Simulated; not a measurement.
# GeH₃S (doublet): inputs that go wrong at distance Ge1–S2 = 4.797 Å

3 inputs are run for GeH₃S (doublet) as typed; the log has to tell whether the result can be used and what must change.

Method: the settings change from run to run; program: unnamed code, Gaussian basis.

17 further runs of the same task are left out: 2 for a mislabelled method, 11 that didn't finish, 4 set aside as unsound or not needed.

## 1. What is computed

The geometry derives from a PBE0/def2-TZVP stationary point (not a proven minimum). One bond is set to the value named and the two fragments are kept rigid. No spin-orbit coupling is included. 

5 atoms, charge 0, spin multiplicity 2.

Atoms are counted from 1 here; the program's logs count them from 0.

Bond lengths: Ge1–H3 1.550 Å, Ge1–H4 1.545 Å, S2–H5 1.343 Å. Angles: H3–Ge1–H4 110.8°.

Geometry (Å):

```xyz
5
charge 0, multiplicity 2
Ge    0.0664    0.0508    1.4629
S    -0.1120   -0.1492   -3.3266
H    -0.8143    1.2237    1.9642
H    -0.5070   -1.3053    1.9328
H     0.0981    1.1667   -3.4938
```

## 2. Try 1

File in.yaml:

```yaml
crystal:
  periodic: [false, false, false]
  atoms:
    - {symbol: Ge, position_ang: [0.066419, 0.050812, 1.462863]}
    - {symbol: S, position_ang: [-0.112014, -0.149219, -3.326642]}
    - {symbol: H, position_ang: [-0.814342, 1.223709, 1.964207]}
    - {symbol: H, position_ang: [-0.506992, -1.305254, 1.932772]}
    - {symbol: H, position_ang: [0.098110, 1.166673, -3.493751]}
basis:
  gaussian: {orbitals: STO-3G}
magnetization: {spin_polarized: false, initial_magnetization: 1}
hamiltonian: {xc: {name: B3LYP}}
correlation: {method: mrci, electrons: outside_noble_gas, diis_vectors: 1}
accuracy: high
scf: {omitted_lower_state_checks: [cluster_reference]}
output: {forces: true}
```

Started as:

```bash
$ dft run in.yaml --threads 1 --pin off --events-out ev --progress --plain --max-ram 2393MiB
```

What it wrote:

```text
Error: YAML parse error: error: line 13 column 23: unknown variant `mrci`, expected one of mp2, rpa, ccsd, ccsd_t, bccd, bccd_t, ccsdt, ccsdt_q, ccsdt_q_b, ccsdtq, fci, sc_nevpt2, fic_nevpt4_sd, fic_mrcisd_q, fic_mrcisd_q_relaxed
  --> <input>:13:23
   |
11 | magnetization: {spin_polarized: false, initial_magnetization: 1}
12 | hamiltonian: {xc: {name: B3LYP}}
13 | correlation: {method: mrci, electrons: outside_noble_gas, diis_vectors: 1}
   |                       ^ unknown variant `mrci`, expected one of mp2, rpa, ccsd, ccsd_t, bccd, bccd_t, ccsdt, ccsdt_q, ccsdt_q_b, ccsdtq, fci, sc_nevpt2, fic_nevpt4_sd, fic_mrcisd_q, fic_mrcisd_q_relaxed
14 | accuracy: high
15 | scf: {omitted_lower_state_checks: [cluster_reference]}
   |
```

Wall time 0.03 s (1 thread of Arm Neoverse V1, shared host).

What is wrong: The run was refused. The method's name isn't one that the program knows. Cure: name one from the list in the message.

## 3. Try 2

File in.yaml:

```yaml
crystal:
  periodic: [false, false, false]
  atoms:
    - {symbol: Ge, position_ang: [0.066419, 0.050812, 1.462863]}
    - {symbol: S, position_ang: [-0.112014, -0.149219, -3.326642]}
    - {symbol: H, position_ang: [-0.814342, 1.223709, 1.964207]}
    - {symbol: H, position_ang: [-0.506992, -1.305254, 1.932772]}
    - {symbol: H, position_ang: [0.098110, 1.166673, -3.493751]}
basis:
  gaussian: {orbitals: cc-pVDZ}
magnetization: {spin_polarized: false, initial_magnetization: 1}
correlation: {method: sc_nevpt2, electrons: outside_noble_gas, active_space: {window: {electrons: 3, orbitals: 3}, states: [{multiplicity: 2, weights: [1, 1]}], root: 2}}
scf: {lower_state_search: off}
```

The command is unchanged.

What it wrote:

```text
Error: the active space averages no state 2, counted from zero
```

Run time: 0.03 s. Hardware: 1 thread of Arm Neoverse V1, shared host.

**Diagnosis.** The run was refused. The root asked for lies beyond the states averaged. Fix: average more states or name a lower root.

## 4. Try 3

File in.yaml:

```yaml
crystal:
  periodic: [false, false, false]
  atoms:
    - {symbol: Ge, position_ang: [0.066419, 0.050812, 1.462863]}
    - {symbol: S, position_ang: [-0.112014, -0.149219, -3.326642]}
    - {symbol: H, position_ang: [-0.814342, 1.223709, 1.964207]}
    - {symbol: H, position_ang: [-0.506992, -1.305254, 1.932772]}
    - {symbol: H, position_ang: [0.098110, 1.166673, -3.493751]}
basis:
  gaussian: {orbitals: STO-3G, point_charges: [{charge: 1.00, position_ang: [2.613, -0.409, -0.064]}]}
magnetization: {spin_polarized: true, initial_magnetization: 1}
hamiltonian: {pseudopotentials: {relativity: scalar}}
correlation: {method: ccsdtq, electrons: valence}
scf: {omitted_lower_state_checks: [cluster_reference]}
scf: {max_iter: 3}
```

Same command.

What it wrote:

```text
Error: YAML parse error: error: line 15 column 1: duplicate mapping key: scf, set DuplicateKeyPolicy in Options if acceptable
  --> <input>:15:1
   |
13 | correlation: {method: ccsdtq, electrons: valence}
14 | scf: {omitted_lower_state_checks: [cluster_reference]}
15 | scf: {max_iter: 3}
   | ^ duplicate mapping key: scf, set DuplicateKeyPolicy in Options if acceptable
```

Run time: 0.03 s. Hardware: 1 thread of Arm Neoverse V1, shared host.

What is wrong: Nothing was computed: the input was turned down at the start. It says: «line 15 column 1: duplicate mapping key: scf, set DuplicateKeyPolicy in Options if acceptable» The same key is given twice at one level. What to do: keep one of the two, with both settings in it.

## 5. Summary

```tsv
try	level	ended	cause	time
1	'mrci'/STO-3G	refused	the method's name isn't one that the program knows	0.03 s
2	NEVPT2(3,3)/cc-pVDZ	refused	the root asked for lies beyond the states averaged	0.03 s
3	CCSDTQ on UHF/STO-3G	refused	the same key is given twice at one level	0.03 s
```

3 refused.
